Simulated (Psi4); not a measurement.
**CCSD(T)/6-31G(d) (spherical functions) run of CHClGaNO (SMILES O=C=[N][GaH][Cl])**

Aim: the energy change on altering one bond length of CHClGaNO at CCSD(T)/6-31G* (spherical functions), from 2 runs. 

The calculation is run with Psi4 1.11.

## 1. The system as given

CHClGaNO: 6 atoms, total charge 0, spin state singlet. As SMILES, `O=C=[N][GaH][Cl]`. The coordinates come from a PBE0-D4/def2-TZVP relaxation. This is one conformer, not always the lowest.

Bond lengths: O1–C2 1.163 Å, C2–N3 1.203 Å, N3–Ga4 1.824 Å, Ga4–Cl5 2.132 Å, Ga4–H6 1.540 Å. Angles: O1–C2–N3 176.4°, C2–N3–Ga4 142.4°, N3–Ga4–Cl5 115.2°, N3–Ga4–H6 121.8°, Cl5–Ga4–H6 123.0°.

## 2. A single-point energy at CCSD(T)/6-31G(d) (spherical functions)

Contents of input.json:

```json
{
  "schema_name": "qcschema_input",
  "schema_version": 1,
  "molecule": {
    "schema_name": "qcschema_molecule",
    "schema_version": 2,
    "symbols": ["O", "C", "N", "Ga", "Cl", "H"],
    "geometry": [-1.32318623, -4.96355464, -1.31657219, -1.30731253, -2.80813302, -0.88363594, -1.43014473, -0.57579955, -0.46846311, 0.46959694, 2.12480805, 0.52099749, 4.3414568, 1.31260377, 1.28085637, -0.6706638, 4.78932189, 0.77988997],
    "molecular_charge": 0,
    "molecular_multiplicity": 1,
    "fix_symmetry": "c1"
  },
  "driver": "energy",
  "model": {
    "method": "ccsd(t)",
    "basis": "6-31G*"
  },
  "keywords": {
    "puream": true,
    "e_convergence": 1e-09,
    "d_convergence": 1e-08,
    "scf_type": "pk",
    "num_frozen_docc": 17
  }
}
```

Launch:

```bash
$ psi4 --qcschema input.json -n 1 --memory 2200MB
```

stdout:

```text
[...]
  Running in c1 symmetry.
[...]
  Nuclear repulsion =  378.168383066356114
[...]
  Multiplicity = 1
[...]
  Nalpha       = 35
  Nbeta        = 35
[...]
    Number of basis functions: 94
[...]
   @RHF iter   1: -2548.80251289838770   -3.19562e+00   2.77676e-02 DIIS/ADIIS
[...]
   @RHF iter  13: -2550.30584825528967   -1.31877e-11   8.93879e-09 DIIS
[...]
    Orbital Energies [Eh]
    ---------------------
    Doubly Occupied:
       1A   -378.904807     2A   -104.814008     3A    -48.280746
       4A    -42.612960     5A    -42.609831     6A    -42.609056
       7A    -20.620950     8A    -15.589076     9A    -11.414310
      10A    -10.554437    11A     -8.022348    12A     -8.020240
      13A     -8.019982    14A     -6.493366    15A     -4.588255
      16A     -4.584098    17A     -4.582093    18A     -1.469663
      19A     -1.291093    20A     -1.280162    21A     -1.275937
      22A     -1.272374    23A     -1.272359    24A     -1.231120
      25A     -1.081537    26A     -0.760136    27A     -0.709495
      28A     -0.646646    29A     -0.645745    30A     -0.573598
      31A     -0.512216    32A     -0.479405    33A     -0.466633
      34A     -0.447776    35A     -0.444848
[...]
  @RHF Final Energy: -2550.30584825528967
   => Energetics <=
    Nuclear Repulsion Energy =            378.1683830663561139
    One-Electron Energy =               -4300.5858478797617863
    Two-Electron Energy =                1372.1116165581158839
    Total Energy =                      -2550.3058482552896749
[...]
 Multipole Moments:
 ------------------------------------------------------------------------------------
     Multipole            Electronic (a.u.)      Nuclear  (a.u.)        Total (a.u.)
 ------------------------------------------------------------------------------------
 L = 1.  Multiply by 2.5417464519 to convert [e a0] to [Debye]
 Dipole X            :          0.7634287           -1.0890855           -0.3256567
 Dipole Y            :          4.8969099           -3.8438147            1.0530952
 Dipole Z            :          1.1562715           -1.0242108            0.1320607
 Magnitude           :                                                    1.1101810
[...]
      * MP2 total energy                      = -2551.114580727799421
[...]
      * CCSD total energy                     = -2551.113803273061876
[...]
      * CCSD(T) total energy                  = -2551.141049419610681
[...]
```

The result, in JSON:

```text
{
 "driver": "energy",
 "model": {
  "method": "ccsd(t)",
  "basis": "6-31G*"
 },
 "success": true,
 "return_result": -2551.1410494196107,
 "properties": {
  "calcinfo_nbasis": 94,
  "calcinfo_nmo": 94,
  "calcinfo_nalpha": 35,
  "calcinfo_nbeta": 35,
  "calcinfo_natom": 6,
  "nuclear_repulsion_energy": 378.1683830663561,
  "return_energy": -2551.1410494196107,
  "scf_one_electron_energy": -4300.585847879762,
  "scf_two_electron_energy": 1372.1116165581159,
  "scf_dipole_moment": [-0.32565674740822104, 1.053095183060348, 0.13206073909811789],
  "scf_total_energy": -2550.3058482552897,
  "scf_iterations": 13,
  "mp2_same_spin_correlation_energy": -0.2390562423712509,
  "mp2_opposite_spin_correlation_energy": -0.5696762301378602,
  "mp2_singles_energy": -3.0964964568463403e-26,
  "mp2_doubles_energy": -0.8087324725091111,
  "mp2_correlation_energy": -0.8087324725091111,
  "mp2_total_energy": -2551.1145807277994,
  "ccsd_same_spin_correlation_energy": -0.20885814723083806,
  "ccsd_opposite_spin_correlation_energy": -0.599096870540931,
  "ccsd_singles_energy": 0.0,
  "ccsd_doubles_energy": -0.807955017771769,
  "ccsd_correlation_energy": -0.8079550177717703,
  "ccsd_total_energy": -2551.113803273062,
  "ccsd_iterations": 18,
  "ccsd_prt_pr_correlation_energy": -0.8352011643205157,
  "ccsd_prt_pr_total_energy": -2551.1410494196107
 }
}
```

Run time: 67 s. Hardware: 1 thread of Intel Xeon Platinum 8259CL at 2.50GHz (Skylake/Cascade Lake), shared host; peak memory 0.61 GiB.

## 3. The distorted shape at the same level

Contents of calc.in:

```
memory 2200 MB

molecule system {
  O     -0.706920    -3.539041    -0.879972
  C     -0.691800    -1.486000    -0.467600
  N     -0.756800    -0.304700    -0.247900
  Ga     0.248500     1.124400     0.275700
  Cl     2.297400     0.694600     0.677800
  H     -0.354900     2.534400     0.412700
  symmetry c1
  no_reorient
  no_com
}

set {
  basis           6-31G*
  puream          true
  e_convergence   1e-09
  d_convergence   1e-08
  scf_type        pk
  num_frozen_docc 17
}

energy_value, wavefunction = energy('ccsd(t)', return_wfn=True)
print_variables()
```

Launch:

```bash
$ psi4 calc.in calc.out -n 1
```

calc.out:

```text
[...]
  Running in c1 symmetry.
[...]
  Nuclear repulsion =  356.605662977807810
[...]
  Multiplicity = 1
[...]
  Nalpha       = 35
  Nbeta        = 35
[...]
    Number of basis functions: 94
[...]
   @RHF iter   1: -2548.15860125929657   -3.62187e+00   2.86887e-02 DIIS/ADIIS
[...]
   @RHF iter  19: -2550.07534803986937   -4.54747e-12   4.93196e-09 DIIS
[...]
    Orbital Energies [Eh]
    ---------------------
    Doubly Occupied:
       1A   -378.925941     2A   -104.825690     3A    -48.301857
       4A    -42.634049     5A    -42.630825     6A    -42.630275
       7A    -20.631556     8A    -15.622806     9A    -11.360972
      10A    -10.565935    11A     -8.033856    12A     -8.031692
      13A     -8.031409    14A     -6.514422    15A     -4.609195
      16A     -4.605044    17A     -4.603227    18A     -1.313916
      19A     -1.300213    20A     -1.296685    21A     -1.293403
      22A     -1.293363    23A     -1.252298    24A     -1.189072
      25A     -1.092473    26A     -0.779313    27A     -0.598780
      28A     -0.553532    29A     -0.537324    30A     -0.528296
      31A     -0.504522    32A     -0.496989    33A     -0.491214
      34A     -0.483977    35A     -0.473456
[...]
  @RHF Final Energy: -2550.07534803986937
   => Energetics <=
    Nuclear Repulsion Energy =            356.6056629778078104
    One-Electron Energy =               -4257.2868663828085118
    Two-Electron Energy =                1350.6058553651314469
    Total Energy =                      -2550.0753480398693682
[...]
 Multipole Moments:
 ------------------------------------------------------------------------------------
     Multipole            Electronic (a.u.)      Nuclear  (a.u.)        Total (a.u.)
 ------------------------------------------------------------------------------------
 L = 1.  Multiply by 2.5417464519 to convert [e a0] to [Debye]
 Dipole X            :        -59.3721680           59.1496372           -0.2225308
 Dipole Y            :        -16.8763254           18.5906948            1.7143694
 Dipole Z            :        -16.5328327           16.8210645            0.2882318
 Magnitude           :                                                    1.7526151
[...]
      * MP2 total energy                      = -2550.834825641345560
[...]
      * CCSD total energy                     = -2550.868752821301314
[...]
      * CCSD(T) total energy                  = -2550.898208383890506
[...]
```

It took 97 s on 1 thread of Intel Xeon Platinum 8259CL at 2.50GHz (Skylake/Cascade Lake), shared host; peak memory 0.61 GiB.

## 4. Outcome

Level: CCSD(T)/6-31G* (spherical functions), 17 core orbitals frozen.

| quantity | value |
| --- | --- |
| first shape: total energy | -2551.14105 Eh |
| first shape: HOMO energy (Hartree–Fock orbitals) | -12.10 eV |
| first shape: LUMO energy (Hartree–Fock orbitals) | 0.97 eV |
| first shape: HOMO–LUMO gap (Hartree–Fock orbitals) | 13.08 eV |
| first shape: correlation energy (17 core orbitals frozen) | -835.2 mEh |
| first shape: (T) correction | -27.25 mEh |
| first shape: T1 diagnostic | 0.015 |
| distorted shape: total energy | -2550.89821 Eh |
| distorted shape: HOMO energy (Hartree–Fock orbitals) | -12.88 eV |
| distorted shape: LUMO energy (Hartree–Fock orbitals) | 0.50 eV |
| distorted shape: HOMO–LUMO gap (Hartree–Fock orbitals) | 13.38 eV |
| distorted shape: correlation energy (17 core orbitals frozen) | -822.9 mEh |
| distorted shape: (T) correction | -29.46 mEh |
| distorted shape: T1 diagnostic | 0.025 |
| energy change with the O1–C2 bond stretched from 1.163 to 2.094 Å | 6.608 eV |

With the O1–C2 bond stretched from 1.163 to 2.094 Å the energy rises by 6.61 eV (638 kJ/mol). The first shape isn't relaxed at this level, so the change isn't measured from a minimum. A restricted reference can't describe the breaking bond well at this length. The triples (first shape) make up 3.3 % of the correlation energy. The T1 diagnostic (distorted shape) of 0.025 is above the customary mark for such species, so a single reference may not serve. With no_com the log's rotational constants are taken about the origin, not the centre of mass, so they aren't the molecule's. The triples (distorted shape) make up 3.6 % of the correlation energy.
